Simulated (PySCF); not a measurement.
# FrH with other numerical set-ups

Aim: see how much the energy and properties of FrH depend on the numerical set-up.

Method: method and basis as typed in the scripts; program: PySCF 2.14.0.

2 further runs of the same task are left out: 2 that didn't finish.

### Step 1. The starting structure

FrH: 2 atoms, charge 0, spin multiplicity 1.

Bond lengths: Fr1–H2 2.525 Å.

### Step 2. Base script

Input file input.py:

```python
from pyscf import gto, scf

mol = gto.M(
    atom='Fr 0 0 0; H 0 0 2.525',
    basis='crenbl',
    ecp={'Fr': 'crenbl'},
    charge=0,
    spin=0,
    verbose=4,
)
mf = scf.UHF(mol)
mf.kernel()
mf.dip_moment()
print('orbital energies (hartree):', [e[max(0, n-3):n+3].round(4) for e, n in zip(mf.mo_energy, mol.nelec)])
```

Launch:

```sh
$ python input.py
```

Its log is not repeated here.

It gives: E(SCF) = -19.465819 Eh, 12 cycles, μ = 8.85 D.

The bond length is a typed value, not an optimised one.

### Step 3. Core potential off

Variant 1 changes core potential: on → off. The core potential changes with it: totals don't compare.

Edit input.py of step 2 so:

```diff
@@ -5,3 +5,2 @@
     basis='crenbl',
-    ecp={'Fr': 'crenbl'},
     charge=0,
```

Launch:

```sh
$ python input.py
```

The log of the run:

```text
PySCF version 2.14.0

[INPUT] verbose = 4
[INPUT] num. atoms = 2
[INPUT] num. electrons = 88
[INPUT] charge = 0
[INPUT] spin (= nelec alpha-beta = 2S) = 0
[INPUT] symmetry False subgroup None
[INPUT] Mole.unit = angstrom
[INPUT] Symbol           X                Y                Z      unit          X                Y                Z       unit  Magmom
[INPUT]  1 Fr     0.000000000000   0.000000000000   0.000000000000 AA    0.000000000000   0.000000000000   0.000000000000 Bohr   0.0
[INPUT]  2 H      0.000000000000   0.000000000000   2.525000000000 AA    0.000000000000   0.000000000000   4.771558464527 Bohr   0.0

nuclear repulsion = 18.2330365742733
number of shells = 18
number of NR pGTOs = 44
number of NR cGTOs = 44
basis = crenbl
ecp = {}

WARN: ECP not specified. The basis set crenbl include an ECP. Recommended ECP: CRENBL.

******** <class 'pyscf.scf.uhf.UHF'> ********
method = UHF
initial guess = minao
damping factor = 0
level_shift factor = 0
DIIS = <class 'pyscf.scf.diis.CDIIS'>
diis_start_cycle = 1
diis_space = 8
diis_damp = 0
SCF conv_tol = 1e-09
SCF conv_tol_grad = None
SCF max_cycles = 50
direct_scf = True
direct_scf_tol = 1e-13
number electrons alpha = 44  beta = 44
Set gradient conv threshold to 3.16228e-05
init E= -1659.42560729223
cycle= 1 E= -2405.9169898297  delta_E= -746  |g|=    0  |ddm|= 3.31e+03
cycle= 2 E= -2405.91698983061  delta_E= -9.15e-10  |g|=    0  |ddm|= 1.72e-11
Extra cycle  E= -2405.91698982941  delta_E= 1.2e-09  |g|=    0  |ddm|= 3.07e-11
converged SCF energy = -2405.91698982941  <S^2> = 1.6484591e-12  2S+1 = 1
Dipole moment(X, Y, Z, Debye): -0.00000,  0.00000, -78.16558
orbital energies (hartree): [array([ 1.2885,  6.0745, 27.6156]), array([ 1.2885,  6.0745, 27.6156])]
```

Wall time 0.57 s (1 thread, shared host).

The core potential (off) was meant as a poor choice, so the numbers below may not describe FrH as the base run means it. This run: E(SCF) = -2405.916990 Eh, 2 cycles, μ = 78.17 D.

No relativity is included for the heavy element.

### Step 4. Density fitting auto

Variant 2 changes density fitting: none → auto.

Edit input.py of step 2 so:

```diff
@@ -11,2 +11,3 @@
 mf = scf.UHF(mol)
+mf = mf.density_fit()
 mf.kernel()
```

Launch:

```sh
$ python input.py
```

The log of the run:

```text
[... 4 set-up lines left out, the same as in an earlier log ...]
[INPUT] num. electrons = 10
[... 8 set-up lines left out, the same as in an earlier log ...]
nuclear repulsion = 1.88617619733861
[... 4 set-up lines left out, the same as in an earlier log ...]
ecp = {'Fr': 'crenbl'}
[... 1 set-up line left out, the same as in an earlier log ...]
******** <class 'pyscf.df.df_jk.DFUHF'> ********
method = DFUHF
[... 10 set-up lines left out, the same as in an earlier log ...]
direct_scf = False
number electrons alpha = 5  beta = 5
[... 1 set-up line left out, the same as in an earlier log ...]
******** <class 'pyscf.df.df.DF'> ********
auxbasis = None
ETB for Fr: l = 0, exps = 0.0452 * 2^n , n = 0..5
ETB for Fr: l = 1, exps = 0.047444283111877664 * 2^n , n = 0..5
ETB for Fr: l = 2, exps = 0.04725335966891667 * 2^n , n = 0..5
ETB for Fr: l = 3, exps = 0.04959959677255451 * 2^n , n = 0..5
ETB for Fr: l = 4, exps = 0.0494 * 2^n , n = 0..5
ETB for H: l = 0, exps = 0.2466 * 2^n , n = 0..6
[... 1 set-up line left out, the same as in an earlier log ...]
WARN: Even tempered Gaussians are generated as DF auxbasis for  Fr H
[... 1 set-up line left out, the same as in an earlier log ...]
init E= -11.2629179208551
[... the frontier-level lines of each cycle are left out ...]
cycle= 1 E= -19.4300294206802  delta_E= -8.17  |g|= 0.37  |ddm|= 33.6
cycle= 2 E= -19.4658382909226  delta_E= -0.0358  |g|= 0.0461  |ddm|= 3.85
cycle= 3 E= -19.4671329569453  delta_E= -0.00129  |g|= 0.0134  |ddm|= 0.796
cycle= 4 E= -19.4672852682981  delta_E= -0.000152  |g|= 0.00214  |ddm|= 0.0927
cycle= 5 E= -19.4673057478945  delta_E= -2.05e-05  |g|= 0.000575  |ddm|= 0.041
cycle= 6 E= -19.4673077021558  delta_E= -1.95e-06  |g|= 0.000143  |ddm|= 0.00901
cycle= 7 E= -19.4673078096583  delta_E= -1.08e-07  |g|= 3.46e-05  |ddm|= 0.00265
cycle= 8 E= -19.4673078150669  delta_E= -5.41e-09  |g|= 1.81e-05  |ddm|= 0.0008
cycle= 9 E= -19.4673078169362  delta_E= -1.87e-09  |g|= 1.44e-05  |ddm|= 0.000177
cycle= 10 E= -19.4673078196037  delta_E= -2.67e-09  |g|= 8.11e-06  |ddm|= 0.000319
cycle= 11 E= -19.46730782064  delta_E= -1.04e-09  |g|= 1.44e-06  |ddm|= 0.000305
cycle= 12 E= -19.4673078206549  delta_E= -1.49e-11  |g|= 3.6e-07  |ddm|= 4.35e-05
Extra cycle  E= -19.4673078206553  delta_E= -4.3e-13  |g|= 2.08e-07  |ddm|= 5.59e-06
converged SCF energy = -19.4673078206553  <S^2> = 2.1671553e-12  2S+1 = 1
Dipole moment(X, Y, Z, Debye): -0.00000, -0.00000, -8.84110
orbital energies (hartree): [array([-0.61  , -0.6044, -0.2261,  0.012 ,  0.0329,  0.0329]), array([-0.61  , -0.6044, -0.2261,  0.012 ,  0.0329,  0.0329])]
```

Wall time 0.81 s (1 thread, shared host).

This run: E(SCF) = -19.467308 Eh (-0.0405 eV from the base), 12 cycles, μ = 8.84 D.

### Step 5. Jorge-tzp-dkh (core potential off, X2C on)

Variant 3 changes basis set: crenbl → jorge-tzp-dkh; core potential: on → off; spin-free X2C: off → on. The core potential changes with it: totals don't compare.

Edit input.py of step 2 so:

```diff
@@ -4,4 +4,3 @@
     atom='Fr 0 0 0; H 0 0 2.525',
-    basis='crenbl',
-    ecp={'Fr': 'crenbl'},
+    basis='jorge-tzp-dkh',
     charge=0,
@@ -11,2 +10,3 @@
 mf = scf.UHF(mol)
+mf = mf.sfx2c1e()
 mf.kernel()
```

Launch:

```sh
$ python input.py
```

The log of the run:

```text
[... 14 set-up lines left out, the same as in an earlier log ...]
number of shells = 29
number of NR pGTOs = 178
number of NR cGTOs = 81
basis = jorge-tzp-dkh
[... 2 set-up lines left out, the same as in an earlier log ...]
******** <class 'pyscf.x2c.sfx2c1e.sfX2C1eUHF'> ********
method = sfX2C1eUHF
[... 14 set-up lines left out, the same as in an earlier log ...]
******** <class 'pyscf.x2c.sfx2c1e.SpinFreeX2CHelper'> ********
approx = 1e
xuncontract = 1
[... 1 set-up line left out, the same as in an earlier log ...]
init E= -24219.0012318999
[... the frontier-level lines of each cycle are left out ...]
cycle= 1 E= -24230.5031213235  delta_E= -11.5  |g|= 0.522  |ddm|= 1.73
cycle= 2 E= -24230.5433490081  delta_E= -0.0402  |g|= 0.144  |ddm|= 0.836
cycle= 3 E= -24230.5478826969  delta_E= -0.00453  |g|= 0.0371  |ddm|= 0.261
cycle= 4 E= -24230.5482070945  delta_E= -0.000324  |g|= 0.00654  |ddm|= 0.0314
cycle= 5 E= -24230.5482296317  delta_E= -2.25e-05  |g|= 0.0014  |ddm|= 0.0128
cycle= 6 E= -24230.54823503  delta_E= -5.4e-06  |g|= 0.000354  |ddm|= 0.00814
cycle= 7 E= -24230.5482356276  delta_E= -5.98e-07  |g|= 0.000196  |ddm|= 0.00228
cycle= 8 E= -24230.5482358672  delta_E= -2.4e-07  |g|= 0.000155  |ddm|= 0.00132
cycle= 9 E= -24230.5482362141  delta_E= -3.47e-07  |g|= 7.47e-05  |ddm|= 0.00285
cycle= 10 E= -24230.5482363004  delta_E= -8.62e-08  |g|= 6.45e-06  |ddm|= 0.00217
cycle= 11 E= -24230.5482363006  delta_E= -2.18e-10  |g|= 1.33e-06  |ddm|= 0.0001
Extra cycle  E= -24230.5482363006  delta_E= 7.28e-12  |g|= 6.64e-07  |ddm|= 3.22e-06
converged SCF energy = -24230.5482363006  <S^2> = 3.8795633e-12  2S+1 = 1
Dipole moment(X, Y, Z, Debye):  0.00000,  0.00000, -8.52749
orbital energies (hartree): [array([-0.6181, -0.6105, -0.2201,  0.0236,  0.1966,  0.1966]), array([-0.6181, -0.6105, -0.2201,  0.0236,  0.1966,  0.1966])]
```

Run time: 2.6 s. Hardware: 1 thread, shared host.

This run: E(SCF) = -24230.548236 Eh, 11 cycles, μ = 8.53 D.

### Step 6. Jorge-dzp-dkh (core potential off, X2C on)

Variant 4 changes basis set: crenbl → jorge-dzp-dkh; core potential: on → off; spin-free X2C: off → on. The core potential changes with it: totals don't compare.

Edit input.py of step 2 so:

```diff
@@ -4,4 +4,3 @@
     atom='Fr 0 0 0; H 0 0 2.525',
-    basis='crenbl',
-    ecp={'Fr': 'crenbl'},
+    basis='jorge-dzp-dkh',
     charge=0,
@@ -11,2 +10,3 @@
 mf = scf.UHF(mol)
+mf = mf.sfx2c1e()
 mf.kernel()
```

Launch:

```sh
$ python input.py
```

The log of the run:

```text
[... 14 set-up lines left out, the same as in an earlier log ...]
number of shells = 24
number of NR pGTOs = 152
number of NR cGTOs = 62
basis = jorge-dzp-dkh
[... 22 set-up lines left out, the same as in an earlier log ...]
init E= -24232.0954947732
[... the frontier-level lines of each cycle are left out ...]
cycle= 1 E= -24244.0201248557  delta_E= -11.9  |g|= 0.295  |ddm|= 1.51
cycle= 2 E= -24244.0486951373  delta_E= -0.0286  |g|= 0.0395  |ddm|= 0.687
cycle= 3 E= -24244.0495645378  delta_E= -0.000869  |g|= 0.00594  |ddm|= 0.107
cycle= 4 E= -24244.0496221482  delta_E= -5.76e-05  |g|= 0.00174  |ddm|= 0.025
cycle= 5 E= -24244.0496338275  delta_E= -1.17e-05  |g|= 0.000391  |ddm|= 0.0125
cycle= 6 E= -24244.0496346813  delta_E= -8.54e-07  |g|= 0.000134  |ddm|= 0.00332
cycle= 7 E= -24244.049634776  delta_E= -9.47e-08  |g|= 9.73e-05  |ddm|= 0.000985
cycle= 8 E= -24244.049634861  delta_E= -8.5e-08  |g|= 6.46e-05  |ddm|= 0.00107
cycle= 9 E= -24244.0496349256  delta_E= -6.46e-08  |g|= 8.54e-06  |ddm|= 0.00183
cycle= 10 E= -24244.0496349264  delta_E= -7.42e-10  |g|= 1.03e-06  |ddm|= 0.000207
Extra cycle  E= -24244.0496349264  delta_E= -7.28e-12  |g|= 4.89e-07  |ddm|= 4.35e-06
converged SCF energy = -24244.0496349264  <S^2> = 4.156675e-11  2S+1 = 1
Dipole moment(X, Y, Z, Debye):  0.00000, -0.00000, -8.56364
orbital energies (hartree): [array([-0.616 , -0.6074, -0.2129,  0.0282,  0.2158,  0.2158]), array([-0.616 , -0.6074, -0.2129,  0.0282,  0.2158,  0.2158])]
```

It took 1.8 s on 1 thread, shared host.

Result: E(SCF) = -24244.049635 Eh, 10 cycles, μ = 8.56 D.

### Step 7. Cc-pvdz-dk (core potential off, X2C on)

Variant 5 changes basis set: crenbl → cc-pvdz-dk; core potential: on → off; spin-free X2C: off → on. The core potential changes with it: totals don't compare.

Edit input.py of step 2 so:

```diff
@@ -4,4 +4,3 @@
     atom='Fr 0 0 0; H 0 0 2.525',
-    basis='crenbl',
-    ecp={'Fr': 'crenbl'},
+    basis='cc-pvdz-dk',
     charge=0,
@@ -11,2 +10,3 @@
 mf = scf.UHF(mol)
+mf = mf.sfx2c1e()
 mf.kernel()
```

Launch:

```sh
$ python input.py
```

The log of the run:

```text
[... 14 set-up lines left out, the same as in an earlier log ...]
number of shells = 12
number of NR pGTOs = 349
number of NR cGTOs = 66
basis = cc-pvdz-dk
[... 22 set-up lines left out, the same as in an earlier log ...]
init E= -24265.532049991
[... the frontier-level lines of each cycle are left out ...]
cycle= 1 E= -24265.7975735818  delta_E= -0.266  |g|= 0.116  |ddm|= 0.912
cycle= 2 E= -24265.8152127697  delta_E= -0.0176  |g|= 0.0133  |ddm|= 0.703
cycle= 3 E= -24265.8156256205  delta_E= -0.000413  |g|= 0.00392  |ddm|= 0.12
cycle= 4 E= -24265.8156938279  delta_E= -6.82e-05  |g|= 0.00108  |ddm|= 0.0629
cycle= 5 E= -24265.8157016945  delta_E= -7.87e-06  |g|= 0.000266  |ddm|= 0.018
cycle= 6 E= -24265.8157021178  delta_E= -4.23e-07  |g|= 4.03e-05  |ddm|= 0.005
cycle= 7 E= -24265.8157021261  delta_E= -8.33e-09  |g|= 1.85e-05  |ddm|= 0.000979
cycle= 8 E= -24265.8157021282  delta_E= -2.04e-09  |g|= 1.53e-05  |ddm|= 0.000219
cycle= 9 E= -24265.8157021314  delta_E= -3.25e-09  |g|= 9.72e-06  |ddm|= 0.000421
cycle= 10 E= -24265.8157021334  delta_E= -2e-09  |g|= 1.05e-06  |ddm|= 0.000627
cycle= 11 E= -24265.8157021334  delta_E= 1.46e-11  |g|= 2.75e-07  |ddm|= 2.36e-05
Extra cycle  E= -24265.8157021334  delta_E= -7.28e-12  |g|= 1.48e-07  |ddm|= 3.75e-06
converged SCF energy = -24265.8157021334  <S^2> = 7.3470119e-12  2S+1 = 1
Dipole moment(X, Y, Z, Debye):  0.00000,  0.00000, -9.03387
orbital energies (hartree): [array([-0.6135, -0.6068, -0.2223, -0.0012,  0.014 ,  0.014 ]), array([-0.6135, -0.6068, -0.2223, -0.0012,  0.014 ,  0.014 ])]
```

Run time: 24 s. Hardware: 1 thread, shared host.

Outcome: E(SCF) = -24265.815702 Eh, 11 cycles, μ = 9.03 D.

### Step 8. Cartesian functions on

Variant 6 changes Cartesian functions: off → on.

Edit input.py of step 2 so:

```diff
@@ -8,2 +8,3 @@
     spin=0,
+    cart=True,
     verbose=4,
```

Launch:

```sh
$ python input.py
```

The log of the run:

```text
[... 9 set-up lines left out, the same as in an earlier log ...]
[INPUT] Cartesian GTO integrals (6d 10f)
[... 6 set-up lines left out, the same as in an earlier log ...]
number of NR pGTOs = 48
number of NR cGTOs = 48
[... 19 set-up lines left out, the same as in an earlier log ...]
init E= -13.1299320530373

WARN: 1 small eigenvectors of overlap matrix removed because of linear dependency between AOs.

[... the frontier-level lines of each cycle are left out ...]
cycle= 1 E= -19.4296022145869  delta_E= -6.3  |g|= 0.368  |ddm|= 1.67e+04
cycle= 2 E= -19.4682418296273  delta_E= -0.0386  |g|= 0.0478  |ddm|= 12.7
cycle= 3 E= -19.4695686626113  delta_E= -0.00133  |g|= 0.0138  |ddm|= 0.723
cycle= 4 E= -19.4697249836591  delta_E= -0.000156  |g|= 0.00212  |ddm|= 0.0393
cycle= 5 E= -19.4697441859534  delta_E= -1.92e-05  |g|= 0.000557  |ddm|= 0.022
cycle= 6 E= -19.4697459475587  delta_E= -1.76e-06  |g|= 0.000149  |ddm|= 0.0071
cycle= 7 E= -19.4697460666495  delta_E= -1.19e-07  |g|= 3.72e-05  |ddm|= 0.00201
cycle= 8 E= -19.4697460728393  delta_E= -6.19e-09  |g|= 1.25e-05  |ddm|= 0.000495
cycle= 9 E= -19.4697460735523  delta_E= -7.13e-10  |g|= 9.28e-06  |ddm|= 0.000138
Extra cycle  E= -19.469746073857  delta_E= -3.05e-10  |g|= 8.2e-06  |ddm|= 5.11e-05
converged SCF energy = -19.469746073857  <S^2> = 5.6660658e-08  2S+1 = 1.0000001
Dipole moment(X, Y, Z, Debye): -0.00000, -0.00000, -8.69085
orbital energies (hartree): [array([-0.6087, -0.6031, -0.2263,  0.0054,  0.0341,  0.0341]), array([-0.6087, -0.6031, -0.2264,  0.0054,  0.0341,  0.0341])]
```

Wall time 0.69 s (1 thread, shared host).

Outcome: E(SCF) = -19.469746 Eh (-0.1069 eV from the base), 9 cycles, μ = 8.69 D.

### Step 9. Comparison

```
                                       run  E(SCF) (hartree)  from base (eV)  cycles  gap (eV)  SCF dipole (D)  functions
                                      base        -19.465819               0      12      6.48            8.85         44
          core potential off (poor choice)      -2405.916990  not comparable       2       n/a           78.17         44
                      density fitting auto        -19.467308         -0.0405      12      6.48            8.84         44
jorge-tzp-dkh (core potential off, X2C on)     -24230.548236  not comparable      11      6.63            8.53         81
jorge-dzp-dkh (core potential off, X2C on)     -24244.049635  not comparable      10      6.56            8.56         62
   cc-pvdz-dk (core potential off, X2C on)     -24265.815702  not comparable      11      6.02            9.03         66
                    Cartesian functions on        -19.469746         -0.1069       9      6.30            8.69         48
```

Wall time on 1 thread, shared host, start-up included: base 0.69 s; core potential off (poor choice) 0.57 s; density fitting auto 0.81 s; jorge-tzp-dkh (core potential off, X2C on) 2.6 s; jorge-dzp-dkh (core potential off, X2C on) 1.8 s; cc-pvdz-dk (core potential off, X2C on) 24 s; Cartesian functions on 0.69 s.

**Reading.** The largest comparable shift of the SCF energy, -0.107 eV, comes with the run “Cartesian functions on”. The dearest run is “cc-pvdz-dk (core potential off, X2C on)”, at 24 s against 0.69 s. Rows marked «poor choice» come from settings spoiled on purpose.
